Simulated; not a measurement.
# InHF radical: geometry optimisation

Computed with an electronic-structure code. Level: UKS wB97X-V/def2-TZVP.

### 1 Where the work starts

3 atoms, charge 0, spin multiplicity 2.

Atoms are counted from 1 here; the program's logs count them from 0.

Bond lengths: F1–In2 2.002 Å, In2–H3 1.824 Å. Angles: F1–In2–H3 113.3°.

As a file:

```xyz
3
FHIn
F     1.1073    1.0046    0.7061
In   -0.5336    0.3700   -0.2493
H    -0.5847   -1.4394   -0.4702
```

### 2 Relaxation

input.yaml reads:

```yaml
crystal:
  periodic: [false, false, false]
  atoms:
    - { symbol: F, position_ang: [1.107266, 1.004606, 0.706123] }
    - { symbol: In, position_ang: [-0.533599, 0.370004, -0.249271] }
    - { symbol: H, position_ang: [-0.584667, -1.439409, -0.470152] }
magnetization:
  spin_polarized: true
  initial_magnetization: 1
basis:
  gaussian: { orbitals: def2-TZVP }
hamiltonian:
  xc: { name: wB97X-V }
output:
  forces: true
relax:
  f_tol: 0.003
  max_steps: 120
```

On the command line:

```console
$ dft run input.yaml --threads 1 --pin off --max-ram 2560MiB --backend cpu --events-out ev --progress --plain --runs-dir out
```

What time and memory should one allow on 1 thread of Arm Neoverse V2, shared host?

About 46 s, with a peak of 0.25 GiB.
